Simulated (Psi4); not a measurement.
**AsH2 (SMILES [AsH2]): a chain of runs**

Aim: a geometry optimisation (doublet AsH2, UB3LYP/def2-SVPD), then a single-point energy (singlet [AsH2]+, B3LYP/def2-SVPD), then a structure relaxation (singlet [AsH2]+, B3LYP/def2-SVPD), then the energy (singlet [AsH2]−, B3LYP/def2-SVPD), then a geometry optimisation (singlet [AsH2]−, B3LYP/def2-SVPD) of AsH2. 

Program for the calculation: Psi4 1.11.

**1. The structure to begin with**

AsH2 has 3 atoms, charge 0, and is taken as a doublet. SMILES: `[AsH2]`. The coordinates come from a PBE0-D4/def2-TZVP relaxation. The run starts from this shape.

Bond lengths: As1–H2 1.526 Å, As1–H3 1.526 Å. Angles: H2–As1–H3 90.7°.

**2. A structure relaxation at UB3LYP/def2-SVPD (density fitting) (run 1)**

job.inp reads:

```
memory 1600 mb

molecule {
  0 2
  As    -0.573310     0.327430    -0.274790
  H      0.680410     0.795730     0.459110
  H     -0.107090    -1.123160    -0.184320
  symmetry c1
}

set basis def2-SVPD
set reference uks

energy_value, wavefunction = opt("b3lyp", return_wfn=True)
```

Command:

```console
$ psi4 -i job.inp -o job.out -n 1
```

job.out:

```text
[...]
  Running in c1 symmetry.
[...]
  Nuclear repulsion =   23.125517239658073
[...]
  Multiplicity = 2
[...]
  Nalpha       = 18
  Nbeta        = 17
[...]
    Number of basis functions: 54
[...]
   @DF-UKS iter   1: -2235.73910963687013   -2.19513e+00   4.23658e-02 ADIIS/DIIS
[...]
   @DF-UKS iter   5: -2236.80580671631242    1.36424e-12   9.90540e-09 DIIS
[...]
   @S^2 Observed:                7.530930584E-01
[...]
  @DF-UKS Final Energy: -2236.80580671631242
   => Energetics <=
    Nuclear Repulsion Energy =             23.0013713283878651
    One-Electron Energy =               -3160.6972440720719533
    Two-Electron Energy =                 968.2859879042015336
    DFT Exchange-Correlation Energy =     -67.3959218768301724
    Empirical Dispersion Energy =           0.0000000000000000
    VV10 Nonlocal Energy =                  0.0000000000000000
    Total Energy =                      -2236.8058067163124178
[...]
  -Total Gradient:
     Atom            X                  Y                   Z
    ------   -----------------  -----------------  -----------------
       1       -0.000009878747     0.000005100677    -0.000000000001
       2        0.000005150267     0.000003828137    -0.000000000000
       3       -0.000000164297    -0.000006393511    -0.000000000000
[...]
    Final optimized geometry and variables:
    Molecular point group: c1
    Full point group: Cs
    Geometry (in Angstrom), charge = 0, multiplicity = 2:
    AS          -0.025066668771     0.012989071591     0.000000000000
    H            1.434386492162     0.487243779111    -0.000000000000
    H            0.429066721249    -1.452849836166     0.000000000000
    Psi4 run time: 0:00:04.60
[...]
```

Standard output:

```text
Optimizer: Optimization complete!
```

Run time: 5.4 s. Hardware: 1 thread of AMD EPYC 9R45 (Zen 5), shared host; peak memory 0.34 GiB.

Steps, from the record of the run:

```
step  energy from the first frame kept (eV)  largest force (eV/Å)
   0                                 0.0000                0.1899
   1                                -0.0011                0.0224
   2                                -0.0012                0.0006
```

After the run. Bond lengths: As1–H2 1.535 Å, As1–H3 1.535 Å. Angles: H2–As1–H3 90.8°.

**3. The singlet cation: the energy at B3LYP/def2-SVPD (density fitting) (run 2)**

calc.dat reads:

```
memory 1600 mb

molecule {
  1 1
  As    -1.08359542     0.61886452    -0.51937233
  H      1.29765036     1.51074533     0.87482792
  H     -0.19968925    -2.13778480    -0.34857699
  units au
  symmetry c1
}

set {
  basis def2-SVPD
}

E, wfn = energy("b3lyp", return_wfn=True)
```

Command:

```console
$ psi4 -n 1 calc.dat calc.out
```

calc.out:

```text
[...]
  Running in c1 symmetry.
[...]
  Nuclear repulsion =   23.001369245131240
[...]
  Multiplicity = 1
[...]
  Nalpha       = 17
  Nbeta        = 17
[...]
    Number of basis functions: 54
[...]
   @DF-RKS iter   1: -2235.59946016669801   -2.06387e+00   4.06361e-02 ADIIS/DIIS
[...]
   @DF-RKS iter   7: -2236.45767319632432   -6.55336e-09   1.27743e-07 DIIS
[...]
  @DF-RKS Final Energy: -2236.45767319632432
   => Energetics <=
    Nuclear Repulsion Energy =             23.0013692451312401
    One-Electron Energy =               -3148.7691367765510222
    Two-Electron Energy =                 956.4766152013608007
    DFT Exchange-Correlation Energy =     -67.1665208662654152
    Empirical Dispersion Energy =           0.0000000000000000
    VV10 Nonlocal Energy =                  0.0000000000000000
    Total Energy =                      -2236.4576731963243219
[...]
 Multipole Moments:
 ------------------------------------------------------------------------------------
     Multipole            Electronic (a.u.)      Nuclear  (a.u.)        Total (a.u.)
 ------------------------------------------------------------------------------------
 L = 1.  Multiply by 2.5417464519 to convert [e a0] to [Debye]
 Dipole X            :         -1.6026829            1.9582350            0.3555521
 Dipole Y            :          0.8304798           -1.0147202           -0.1842403
 Dipole Z            :         -0.0000000           -0.0000000           -0.0000000
 Magnitude           :                                                    0.4004520
[...]
```

It took 1.5 s on 1 thread of AMD EPYC 9R45 (Zen 5), shared host; peak memory 0.31 GiB.

**4. The singlet cation: a structure relaxation at B3LYP/def2-SVPD (density fitting) (run 3)**

run.py reads:

```python
import psi4

psi4.set_memory(1600000000)
psi4.set_num_threads(1)
psi4.core.set_output_file('output.dat', False)

geom = psi4.geometry("""
1 1
As    -0.573414     0.327489    -0.274840
H      0.686687     0.799452     0.462939
H     -0.105671    -1.131267    -0.184459
units angstrom
symmetry c1
""")

psi4.set_options({
    'basis': 'def2-SVPD',
    'reference': 'rks',
    'geom_maxiter': 50,
})

e_tot = psi4.optimize("B3LYP", molecule=geom)
print(f'total energy {e_tot:.8f} hartree = {e_tot * 27.211386:.5f} eV')
print(geom.to_string(dtype='xyz', units='Angstrom'))
```

Command:

```console
$ python run.py
```

output.dat:

```text
[...]
  Running in c1 symmetry.
[...]
  Nuclear repulsion =   23.001369229393198
[...]
  Multiplicity = 1
[...]
  Nalpha       = 17
  Nbeta        = 17
[...]
    Number of basis functions: 54
[...]
   @DF-RKS iter   1: -2235.59946028437525   -2.06387e+00   4.06361e-02 DIIS/ADIIS
[...]
   @DF-RKS iter  11: -2236.45768630795919   -9.09495e-13   2.60308e-09 DIIS
[...]
  @DF-RKS Final Energy: -2236.45768630795919
   => Energetics <=
    Nuclear Repulsion Energy =             22.9368257478130069
    One-Electron Energy =               -3148.6434257611572320
    Two-Electron Energy =                 956.4138390818337712
    DFT Exchange-Correlation Energy =     -67.1649253764490197
    Empirical Dispersion Energy =           0.0000000000000000
    VV10 Nonlocal Energy =                  0.0000000000000000
    Total Energy =                      -2236.4576863079591931
[...]
  -Total Gradient:
     Atom            X                  Y                   Z
    ------   -----------------  -----------------  -----------------
       1        0.000000005650     0.000000000092    -0.000005491446
       2       -0.000000001178    -0.000002103776    -0.000000134903
       3       -0.000000004471     0.000002103684    -0.000000134158
[...]
    Final optimized geometry and variables:
    Molecular point group: c1
    Full point group: C2v
    Geometry (in Angstrom), charge = 1, multiplicity = 1:
    AS          -0.000000000000    -0.000000000000    -0.028260192738
    H            0.000000000000    -1.097512913430     1.050429704996
    H            0.000000000000     1.097512913430     1.050429705200
[...]
```

The script printed:

```text
Some dependencies such as QCElemental have not yet finished migration to pydantic v2. If issues are encountered please downgrade pydantic or upgrade QCElemental as appropriate
Optimizer: Optimization complete!
total energy -2236.45768631 hartree = -60857.11337 eV
3
1 1 AsH2
As                    0.000000000000     0.000000000000    -0.028260192738
H                     0.000000000000    -1.097512913430     1.050429704996
H                     0.000000000000     1.097512913430     1.050429705200
```

Run time: 4.2 s. Hardware: 1 thread of AMD EPYC 9R45 (Zen 5), shared host; peak memory 0.34 GiB.

The path in brief:

```
step  energy from the first frame kept (eV)  largest force (eV/Å)
   0                                 0.0000                0.0902
   1                                -0.0003                0.0170
   2                                -0.0004                0.0003
```

After the run. Bond lengths: As1–H2 1.539 Å, As1–H3 1.539 Å. Angles: H2–As1–H3 91.0°.

**5. The singlet anion: the energy at B3LYP/def2-SVPD (density fitting) (run 4)**

ash2.dat reads:

```
memory 1600 mb

molecule system {
  -1 1
  As
  H 1 r2
  H 1 r3 2 a3

  r2 = 1.534575
  r3 = 1.534575
  a3 = 90.78818
  symmetry c1
}

set reference rks

energy_value, wavefunction = energy('b3lyp/def2-SVPD', return_wfn=True)
print_variables()
```

Command:

```console
$ psi4 ash2.dat ash2.out -n 1
```

ash2.out:

```text
[...]
  Running in c1 symmetry.
[...]
  Nuclear repulsion =   23.001373881860797
[...]
  Multiplicity = 1
[...]
  Nalpha       = 18
  Nbeta        = 18
[...]
    Number of basis functions: 54
[...]
   @DF-RKS iter   1: -2235.42909590101317   -1.89350e+00   4.46140e-02 ADIIS/DIIS
[...]
   @DF-RKS iter   8: -2236.83556186868236   -2.17497e-08   5.87456e-07 DIIS
[...]
  @DF-RKS Final Energy: -2236.83556186868236
   => Energetics <=
    Nuclear Repulsion Energy =             23.0013738818607969
    One-Electron Energy =               -3171.0853810488538329
    Two-Electron Energy =                 978.8338712832695592
    DFT Exchange-Correlation Energy =     -67.5854259849587180
    Empirical Dispersion Energy =           0.0000000000000000
    VV10 Nonlocal Energy =                  0.0000000000000000
    Total Energy =                      -2236.8355618686823618
[...]
 Multipole Moments:
 ------------------------------------------------------------------------------------
     Multipole            Electronic (a.u.)      Nuclear  (a.u.)        Total (a.u.)
 ------------------------------------------------------------------------------------
 L = 1.  Multiply by 2.5417464519 to convert [e a0] to [Debye]
 Dipole X            :         -0.0000000            0.0000000           -0.0000000
 Dipole Y            :         -0.0000000            0.0000000           -0.0000000
 Dipole Z            :         -2.4420256            2.2055248           -0.2365008
 Magnitude           :                                                    0.2365008
[...]
```

It took 1.6 s on 1 thread of AMD EPYC 9R45 (Zen 5), shared host; peak memory 0.31 GiB.

**6. The singlet anion: a structure relaxation at B3LYP/def2-SVPD (density fitting) (run 5)**

ash2.in reads:

```
memory 1600 MB

molecule geom {
  -1 1
  As    -0.573414     0.327489    -0.274840
  H      0.686687     0.799452     0.462939
  H     -0.105671    -1.131267    -0.184459
  symmetry c1
}

set basis def2-SVPD
set geom_maxiter 50

result, w = opt('b3lyp', return_wfn=True)
print_variables()
```

Command:

```console
$ psi4 -i ash2.in -o ash2.out -n 1
```

ash2.out:

```text
[...]
  Running in c1 symmetry.
[...]
  Nuclear repulsion =   23.001369229393198
[...]
  Multiplicity = 1
[...]
  Nalpha       = 18
  Nbeta        = 18
[...]
    Number of basis functions: 54
[...]
   @DF-RKS iter   1: -2235.42909877192142   -1.89351e+00   4.46140e-02 DIIS/ADIIS
[...]
   @DF-RKS iter  12: -2236.83570069489542   -1.81899e-12   1.02431e-09 DIIS
[...]
    Orbital Energies [Eh]
    ---------------------
    Doubly Occupied:
       1A   -425.513824     2A    -53.523407     3A    -47.826101
       4A    -47.825287     5A    -47.823402     6A     -6.694343
       7A     -4.757803     8A     -4.754818     9A     -4.747582
      10A     -1.347361    11A     -1.345971    12A     -1.339806
      13A     -1.337383    14A     -1.336556    15A     -0.331091
      16A     -0.102392    17A     -0.038400    18A      0.065416
[...]
  @DF-RKS Final Energy: -2236.83570069489542
   => Energetics <=
    Nuclear Repulsion Energy =             22.7696369936002014
    One-Electron Energy =               -3170.5906454501359804
    Two-Electron Energy =                 978.5654626551951196
    DFT Exchange-Correlation Energy =     -67.5801548935546492
    Empirical Dispersion Energy =           0.0000000000000000
    VV10 Nonlocal Energy =                  0.0000000000000000
    Total Energy =                      -2236.8357006948954222
[...]
  -Total Gradient:
     Atom            X                  Y                   Z
    ------   -----------------  -----------------  -----------------
       1        0.000000008811     0.000010019885    -0.000000000117
       2        0.000006302583    -0.000002323655     0.000000000060
       3       -0.000006311369    -0.000002331900     0.000000000057
[...]
```

On the terminal:

```text
Optimizer: Optimization complete!
```

Run time: 4.8 s. Hardware: 1 thread of AMD EPYC 9R45 (Zen 5), shared host; peak memory 0.34 GiB.

Step by step:

```
step  energy from the first frame kept (eV)  largest force (eV/Å)
   0                                 0.0000                0.3488
   1                                -0.0038                0.0126
   2                                -0.0038                0.0005
```

After the run. Bond lengths: As1–H2 1.550 Å, As1–H3 1.550 Å. Angles: H2–As1–H3 90.6°.

**7. What came out**

| quantity | value |
| --- | --- |
| run 1, UB3LYP/def2-SVPD: total energy at the end | -2236.80581 Eh |
| run 1, UB3LYP/def2-SVPD: dipole moment | 0.18 D |
| run 1, UB3LYP/def2-SVPD: HOMO energy (highest over α and β) | -6.48 eV |
| run 1, UB3LYP/def2-SVPD: LUMO energy (lowest over α and β) | -3.43 eV |
| run 1, UB3LYP/def2-SVPD: ⟨S²⟩ | 0.753 |
| singlet cation, run 2: total energy | -2236.45767 Eh |
| singlet cation, run 2: HOMO energy | -16.13 eV |
| singlet cation, run 2: LUMO energy | -12.44 eV |
| singlet cation, run 2: HOMO–LUMO gap | 3.69 eV |
| singlet cation, run 3: total energy at the end | -2236.45769 Eh |
| singlet cation, run 3: HOMO energy | -16.12 eV |
| singlet cation, run 3: LUMO energy | -12.44 eV |
| singlet cation, run 3: HOMO–LUMO gap | 3.68 eV |
| singlet anion, run 4: total energy | -2236.83556 Eh |
| singlet anion, run 4: HOMO energy | 1.79 eV |
| singlet anion, run 4: LUMO energy | 5.44 eV |
| singlet anion, run 4: HOMO–LUMO gap (to an unbound level, set by the basis) | 3.64 eV |
| singlet anion, run 5: total energy at the end | -2236.83570 Eh |
| singlet anion, run 5: HOMO energy | 1.78 eV |
| singlet anion, run 5: LUMO energy | 5.41 eV |
| singlet anion, run 5: HOMO–LUMO gap (to an unbound level, set by the basis) | 3.63 eV |
| adiabatic electron affinity (to the singlet anion, no zero-point term) | 0.813 eV |
| adiabatic ionisation energy (to the singlet cation, no zero-point term) | 9.473 eV |

**Reading.** The adiabatic electron affinity (to the singlet anion, no zero-point term) is 0.81 eV (78.5 kJ/mol). The adiabatic ionisation energy (to the singlet cation, no zero-point term) is 9.47 eV (914 kJ/mol). The optimisation (run 1, UB3LYP/def2-SVPD) took 3 steps and changed the energy by -0.001 eV. The optimisation (singlet cation, run 3) took 3 steps and changed the energy by -0.000 eV. The HOMO (singlet anion, run 4) lies at positive energy, 1.79 eV; only total energies tell whether the electron is bound. The optimisation (singlet anion, run 5) took 3 steps and changed the energy by -0.004 eV.
